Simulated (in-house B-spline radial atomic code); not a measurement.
# Yb⁴⁺: excited configurations

Wanted: excitation energies of Yb⁴⁺ as differences of total energies (ΔSCF).

Method: scalar-relativistic (spin-free one-electron X2C) exchange-only LDA (Slater), spin-polarised, spherical fractional occupations, Fermi nucleus, basis-set limit. Code: in-house B-spline radial atomic code version 1.

### 1 The system

| Property | Result |
| --- | --- |
| element | ytterbium (Z = 70) |
| charge | +4 |
| electrons | 66 |
| configuration | [Xe] 4f12 |
| Hamiltonian | scalar-relativistic (X2C) |
| nucleus | Fermi, rms radius 5.311 fm |

The outer shells:

[Xe] 4f12
```
[Xe] core
4f [↑↓][↑↓][↑↓][↑↓][↑↓][↑ ][↑ ]
```

Where spins are not typed, each open shell is filled with up spins first.

### 2 Reference run

Settings, as recorded:

```ini
Z = 70
electrons = 66.0
configuration = [Xe] 4f12
hamiltonian = x2c
method = lda,
spin_polarised = True
nucleus = fermi
rms_radius = 5.3108
mass_number = 174
atomic_mass = 173.938867545
speed_of_light = 137.035999084
```

From the run's result record (rounded, not every field):

```text
{
  "status": "converged",
  "scf [iteration, energy, orbital gradient]": [
    [1, -14031.3493717, 0.471],
    [2, -14027.0876609, 0.774],
    [3, -14039.5680294, 0.182],
    [4, -14040.0272679, 0.0493],
    [5, -14039.7984966, 0.108],
    [6, -14040.1160199, 0.00687],
    [7, -14040.1172723, 0.00068],
    [8, -14040.117282, 6.3e-05],
    [9, -14040.1172821, 1.89e-06],
    [10, -14040.1172821, 8.54e-08]
  ],
  "energy [hartree]": {"total": -14040.1172821, "kinetic": 15606.3020811, "nuclear": -34769.131484, "coulomb": 5401.78441443, "xc": -279.072293624},
  "orbitals [hartree, bohr; first row names the columns]": [
    ["name", "occ", "eps", "<r>", "<r^2>", "<1/r>", "r_max"],
    ["1s up", 1.0, -2243.3608, 0.01891, 0.00049857, 87.536, 0.011473],
    ["1s down", 1.0, -2243.3608, 0.01891, 0.00049857, 87.536, 0.011473],
    ["2s up", 1.0, -381.75848, 0.082659, 0.0081378, 20.347, 0.070499],
    ["2s down", 1.0, -381.75664, 0.082659, 0.0081377, 20.347, 0.070498],
    ["2p up", 3.0, -337.80104, 0.073663, 0.0066433, 17.457, 0.057034],
    ["2p down", 3.0, -337.79969, 0.073662, 0.0066431, 17.457, 0.057034],
    ["3s up", 1.0, -87.655074, 0.21658, 0.053754, 7.3195, 0.19986],
    ["3s down", 1.0, -87.615492, 0.21653, 0.053728, 7.3218, 0.19983],
    ["3p up", 3.0, -74.331656, 0.2158, 0.054086, 6.5419, 0.19657],
    ["3p down", 3.0, -74.29233, 0.21574, 0.054055, 6.5439, 0.19654],
    ["3d up", 5.0, -57.61173, 0.19622, 0.045181, 6.1241, 0.16019],
    ["3d down", 5.0, -57.58103, 0.19614, 0.045144, 6.1261, 0.16015],
    ["4s up", 1.0, -18.868859, 0.48746, 0.26858, 3.0397, 0.4556],
    ["4s down", 1.0, -18.79149, 0.48753, 0.26867, 3.0389, 0.45558],
    ["4p up", 3.0, -14.460487, 0.51643, 0.30375, 2.711, 0.47582],
    ["4p down", 3.0, -14.38464, 0.51658, 0.30394, 2.7099, 0.47581],
    ["4d up", 5.0, -8.5428814, 0.55693, 0.36004, 2.3844, 0.49045],
    ["4d down", 5.0, -8.4691231, 0.55736, 0.36068, 2.3826, 0.49048],
    ["5s up", 1.0, -3.7574634, 1.1625, 1.5169, 1.1632, 1.0502],
    ["5s down", 1.0, -3.7232334, 1.167, 1.5288, 1.1577, 1.053],
    ["5p up", 3.0, -2.6665765, 1.3411, 2.0297, 0.97872, 1.1856],
    ["5p down", 3.0, -2.6411096, 1.3479, 2.0506, 0.97274, 1.1902],
    ["4f up", 7.0, -2.0740699, 0.69527, 0.61513, 1.8474, 0.4756],
    ["4f down", 5.0, -2.0067365, 0.70174, 0.62927, 1.8372, 0.47632]
  ],
  "sum_r [bohr^k]": {"-1": 512.1254, "1": 32.75218, "2": 29.64349}
}
```

It took 0.27 s on 1 thread, shared host.

### 3 [Kr] 4d10 4f12 5s2 5p5 6s1

The settings differ from step 2 so:

```diff
@@ -2,3 +2,3 @@
 electrons = 66.0
-configuration = [Xe] 4f12
+configuration = [Kr] 4d10 4f12 5s2 5p5 6s1
 hamiltonian = x2c
```

Result record:

```text
{
  "status": "converged",
  "iterations": 10,
  "energy [hartree]": {"total": -14038.6931876, "kinetic": 15604.9033298, "nuclear": -34750.7548805, "coulomb": 5385.921347, "xc": -278.76298385},
  "orbitals [hartree, bohr; first row names the columns]": [
    ["name", "occ", "eps", "<r>"],
    ["1s up", 1.0, -2243.6308, 0.01891],
    ["1s down", 1.0, -2243.6258, 0.01891],
    ["2s up", 1.0, -382.01486, 0.082658],
    ["2s down", 1.0, -382.01027, 0.082658],
    ["2p up", 3.0, -338.0597, 0.073662],
    ["2p down", 3.0, -338.05472, 0.073661],
    ["3s up", 1.0, -87.899619, 0.21658],
    ["3s down", 1.0, -87.857248, 0.21653],
    ["3p up", 3.0, -74.576655, 0.21579],
    ["3p down", 3.0, -74.53426, 0.21573],
    ["3d up", 5.0, -57.857468, 0.19621],
    ["3d down", 5.0, -57.823748, 0.19613],
    ["4s up", 1.0, -19.114853, 0.48752],
    ["4s down", 1.0, -19.032036, 0.48753],
    ["4p up", 3.0, -14.707393, 0.51654],
    ["4p down", 3.0, -14.62533, 0.51654],
    ["4d up", 5.0, -8.7908489, 0.55708],
    ["4d down", 5.0, -8.7088512, 0.55707],
    ["4f up", 7.0, -2.3192859, 0.69108],
    ["4f down", 5.0, -2.2351589, 0.69171],
    ["5s up", 1.0, -3.9910859, 1.1539],
    ["5s down", 1.0, -3.9116046, 1.1548],
    ["5p up", 3.0, -2.882562, 1.3236],
    ["5p down", 2.0, -2.8048637, 1.3232],
    ["6s up", 1.0, -1.3576875, 2.5961]
  ],
  "sum_r [bohr^k]": {"-1": 511.8649, "1": 33.79774, "2": 34.50078},
  "energy_minus_base [hartree]": 1.42409448
}
```

It took 0.2 s on 1 thread, shared host.

energy_minus_base is the energy less that of the reference run.

### 4 Configuration [Kr] 4d10 4f13 5s2 5p5

The settings differ from step 3 so:

```diff
@@ -2,3 +2,3 @@
 electrons = 66.0
-configuration = [Kr] 4d10 4f12 5s2 5p5 6s1
+configuration = [Kr] 4d10 4f13 5s2 5p5
 hamiltonian = x2c
```

Result record:

```text
{
  "status": "converged",
  "iterations": 10,
  "energy [hartree]": {"total": -14039.431415, "kinetic": 15605.039985, "nuclear": -34779.791753, "coulomb": 5414.70155415, "xc": -279.381201143},
  "orbitals [hartree, bohr; first row names the columns]": [
    ["name", "occ", "eps", "<r>"],
    ["1s up", 1.0, -2243.2018, 0.01891],
    ["1s down", 1.0, -2243.1984, 0.01891],
    ["2s up", 1.0, -381.55671, 0.082656],
    ["2s down", 1.0, -381.55389, 0.082655],
    ["2p up", 3.0, -337.60527, 0.073659],
    ["2p down", 3.0, -337.60182, 0.073658],
    ["3s up", 1.0, -87.396918, 0.21655],
    ["3s down", 1.0, -87.376253, 0.21653],
    ["3p up", 3.0, -74.074761, 0.21576],
    ["3p down", 3.0, -74.053947, 0.21573],
    ["3d up", 5.0, -57.360852, 0.19617],
    ["3d down", 5.0, -57.34414, 0.19613],
    ["4s up", 1.0, -18.623829, 0.48813],
    ["4s down", 1.0, -18.582964, 0.48812],
    ["4p up", 3.0, -14.22406, 0.51755],
    ["4p down", 3.0, -14.183278, 0.5175],
    ["4d up", 5.0, -8.3192523, 0.55953],
    ["4d down", 5.0, -8.2777467, 0.55935],
    ["4f up", 7.0, -1.8868815, 0.72173],
    ["4f down", 6.0, -1.8413317, 0.72121],
    ["5s up", 1.0, -3.6956691, 1.1747],
    ["5s down", 1.0, -3.6418993, 1.1759],
    ["5p up", 3.0, -2.6271191, 1.3575],
    ["5p down", 2.0, -2.5758635, 1.3622]
  ],
  "sum_r [bohr^k]": {"-1": 512.2774, "1": 32.53674, "2": 29.20692},
  "energy_minus_base [hartree]": 0.68586712
}
```

It took 0.22 s on 1 thread, shared host.

Radial density 4πr²n(r) and radial functions P(r) = rR(r):

| r (bohr) | 4πr²n | 4f down | 5p down |
| --- | --- | --- | --- |
| 0.00184 | 21.43 | 0.0000 | 0.0047 |
| 0.00278 | 35.27 | 0.0000 | 0.0090 |
| 0.00421 | 54.65 | 0.0000 | 0.0173 |
| 0.00636 | 76.82 | 0.0000 | 0.0327 |
| 0.00962 | 94.01 | 0.0001 | 0.0605 |
| 0.0145 | 95.76 | 0.0002 | 0.1057 |
| 0.0220 | 84.86 | 0.0010 | 0.1702 |
| 0.0333 | 90.51 | 0.0043 | 0.2320 |
| 0.0503 | 121.1 | 0.0167 | 0.2283 |
| 0.0761 | 117.1 | 0.0586 | 0.0693 |
| 0.115 | 96.57 | 0.1763 | -0.2220 |
| 0.174 | 113.9 | 0.4342 | -0.3250 |
| 0.263 | 67.19 | 0.8249 | 0.0871 |
| 0.398 | 61.70 | 1.1453 | 0.5094 |
| 0.602 | 49.80 | 1.1287 | 0.0641 |
| 0.911 | 19.52 | 0.8104 | -0.7856 |
| 1.38 | 8.708 | 0.4299 | -0.9464 |
| 2.08 | 1.609 | 0.1604 | -0.4696 |
| 3.15 | 0.05549 | 0.0333 | -0.0904 |
| 4.77 | 0.0001907 | 0.0027 | -0.0048 |

On the record's full grid the radial density has clear maxima near r = 0.012, 0.062, 0.17, 0.49 bohr.

### 5 Run with [Xe] 4f11 5f1

The settings differ from step 4 so:

```diff
@@ -2,3 +2,3 @@
 electrons = 66.0
-configuration = [Kr] 4d10 4f13 5s2 5p5
+configuration = [Xe] 4f11 5f1
 hamiltonian = x2c
```

Result record:

```text
{
  "status": "converged",
  "iterations": 10,
  "energy [hartree]": {"total": -14038.5086114, "kinetic": 15605.1415719, "nuclear": -34731.1146752, "coulomb": 5365.78103678, "xc": -278.316544826},
  "orbitals [hartree, bohr; first row names the columns]": [
    ["name", "occ", "eps", "<r>"],
    ["1s up", 1.0, -2243.9117, 0.01891],
    ["1s down", 1.0, -2243.9119, 0.01891],
    ["2s up", 1.0, -382.33817, 0.082662],
    ["2s down", 1.0, -382.3353, 0.082661],
    ["2p up", 3.0, -338.37677, 0.073666],
    ["2p down", 3.0, -338.3747, 0.073665],
    ["3s up", 1.0, -88.280763, 0.21661],
    ["3s down", 1.0, -88.217915, 0.21653],
    ["3p up", 3.0, -74.956439, 0.21583],
    ["3p down", 3.0, -74.894013, 0.21573],
    ["3d up", 5.0, -58.231066, 0.19626],
    ["3d down", 5.0, -58.182336, 0.19614],
    ["4s up", 1.0, -19.474474, 0.48671],
    ["4s down", 1.0, -19.353081, 0.48685],
    ["4p up", 3.0, -15.056874, 0.51522],
    ["4p down", 3.0, -14.938113, 0.51548],
    ["4d up", 5.0, -9.1255487, 0.5541],
    ["4d down", 5.0, -9.0102974, 0.55481],
    ["5s up", 1.0, -4.1358684, 1.1395],
    ["5s down", 1.0, -4.0811596, 1.1439],
    ["5p up", 3.0, -2.9992891, 1.302],
    ["5p down", 3.0, -2.9535557, 1.3057],
    ["4f up", 7.0, -2.6172569, 0.66733],
    ["4f down", 4.0, -2.5097928, 0.67403],
    ["5f up", 1.0, -0.70393014, 3.3217]
  ],
  "sum_r [bohr^k]": {"-1": 511.5832, "1": 34.74061, "2": 39.90498},
  "energy_minus_base [hartree]": 1.60867072
}
```

Wall time 0.18 s (1 thread, shared host).

### 6 Configuration [Kr] 4d10 4f12 5s2 5p5 6d1

The settings differ from step 5 so:

```diff
@@ -2,3 +2,3 @@
 electrons = 66.0
-configuration = [Xe] 4f11 5f1
+configuration = [Kr] 4d10 4f12 5s2 5p5 6d1
 hamiltonian = x2c
```

Result record:

```text
{
  "status": "converged",
  "iterations": 10,
  "energy [hartree]": {"total": -14038.0434704, "kinetic": 15604.037916, "nuclear": -34741.7124745, "coulomb": 5378.2965378, "xc": -278.665449798},
  "orbitals [hartree, bohr; first row names the columns]": [
    ["name", "occ", "eps", "<r>"],
    ["1s up", 1.0, -2243.7526, 0.01891],
    ["1s down", 1.0, -2243.7489, 0.01891],
    ["2s up", 1.0, -382.13245, 0.082658],
    ["2s down", 1.0, -382.12796, 0.082657],
    ["2p up", 3.0, -338.17749, 0.073662],
    ["2p down", 3.0, -338.17264, 0.073661],
    ["3s up", 1.0, -88.015875, 0.21658],
    ["3s down", 1.0, -87.973745, 0.21653],
    ["3p up", 3.0, -74.692942, 0.21579],
    ["3p down", 3.0, -74.650762, 0.21573],
    ["3d up", 5.0, -57.973735, 0.19621],
    ["3d down", 5.0, -57.940114, 0.19613],
    ["4s up", 1.0, -19.231271, 0.48752],
    ["4s down", 1.0, -19.14874, 0.48754],
    ["4p up", 3.0, -14.823792, 0.51653],
    ["4p down", 3.0, -14.742145, 0.51655],
    ["4d up", 5.0, -8.9070916, 0.55706],
    ["4d down", 5.0, -8.8256569, 0.55707],
    ["4f up", 7.0, -2.4344174, 0.68957],
    ["4f down", 5.0, -2.3513589, 0.69119],
    ["5s up", 1.0, -4.1029782, 1.1514],
    ["5s down", 1.0, -4.025592, 1.1542],
    ["5p up", 3.0, -2.9892029, 1.3158],
    ["5p down", 2.0, -2.9175609, 1.3214],
    ["6d up", 1.0, -0.76251416, 3.938]
  ],
  "sum_r [bohr^k]": {"-1": 511.7342, "1": 35.09632, "2": 44.18729},
  "energy_minus_base [hartree]": 2.07381167
}
```

Run time: 0.2 s. Hardware: 1 thread, shared host.

### 7 [Kr] 4d9 4f12 5s2 5p6 5d1

The settings differ from step 6 so:

```diff
@@ -2,3 +2,3 @@
 electrons = 66.0
-configuration = [Kr] 4d10 4f12 5s2 5p5 6d1
+configuration = [Kr] 4d9 4f12 5s2 5p6 5d1
 hamiltonian = x2c
```

Result record:

```text
{
  "status": "converged",
  "iterations": 10,
  "energy [hartree]": {"total": -14032.8899166, "kinetic": 15599.2735989, "nuclear": -34727.6514764, "coulomb": 5373.80531732, "xc": -278.317356478},
  "orbitals [hartree, bohr; first row names the columns]": [
    ["name", "occ", "eps", "<r>"],
    ["1s up", 1.0, -2243.9651, 0.01891],
    ["1s down", 1.0, -2243.9642, 0.01891],
    ["2s up", 1.0, -382.3687, 0.082655],
    ["2s down", 1.0, -382.34021, 0.082653],
    ["2p up", 3.0, -338.41423, 0.073659],
    ["2p down", 3.0, -338.39083, 0.073656],
    ["3s up", 1.0, -88.158665, 0.21654],
    ["3s down", 1.0, -88.10027, 0.21647],
    ["3p up", 3.0, -74.837193, 0.21574],
    ["3p down", 3.0, -74.778086, 0.21566],
    ["3d up", 5.0, -58.134418, 0.19612],
    ["3d down", 5.0, -58.078637, 0.19604],
    ["4s up", 1.0, -19.325437, 0.48641],
    ["4s down", 1.0, -19.18979, 0.48659],
    ["4p up", 3.0, -14.905461, 0.51474],
    ["4p down", 3.0, -14.772851, 0.51509],
    ["4d up", 5.0, -8.9708349, 0.55316],
    ["4d down", 4.0, -8.8423437, 0.55404],
    ["4f up", 7.0, -2.4460885, 0.66629],
    ["4f down", 5.0, -2.3304012, 0.67249],
    ["5s up", 1.0, -3.9513697, 1.1441],
    ["5s down", 1.0, -3.8850076, 1.147],
    ["5p up", 3.0, -2.8256178, 1.3133],
    ["5p down", 3.0, -2.7647194, 1.3164],
    ["5d up", 1.0, -1.4779083, 1.7814]
  ],
  "sum_r [bohr^k]": {"-1": 511.5343, "1": 33.36579, "2": 31.4866},
  "energy_minus_base [hartree]": 7.22736547
}
```

Wall time 0.18 s (1 thread, shared host).

### 8 The excitation energies

| net move | configuration | 2|M_S|+1 | energy above the reference (eV) | largest <r> (bohr) |
| --- | --- | --- | --- | --- |
| 5p → 4f | [Kr] 4d10 4f13 5s2 5p5 | 3 | 18.663 | 1.36 |
| 5p → 6s | [Kr] 4d10 4f12 5s2 5p5 6s1 | 5 | 38.752 | 2.60 |
| 4f → 5f | [Xe] 4f11 5f1 | 5 | 43.774 | 3.32 |
| 5p → 6d | [Kr] 4d10 4f12 5s2 5p5 6d1 | 5 | 56.431 | 3.94 |
| 4d → 5d | [Kr] 4d9 4f12 5s2 5p6 5d1 | 5 | 196.67 | 1.78 |

**Reading.** The energies run from 18.663 eV (5p → 4f) to 196.67 eV (4d → 5d). 1 of them lies more than 60 % above minus the reference's highest level (54.606 eV), in the range where a state can decay by emitting an electron. The reference has 2|M_S|+1 = 3; 4 of the configurations differ from it in spin. These are spherical averages at the typed spins, not spectroscopic levels.
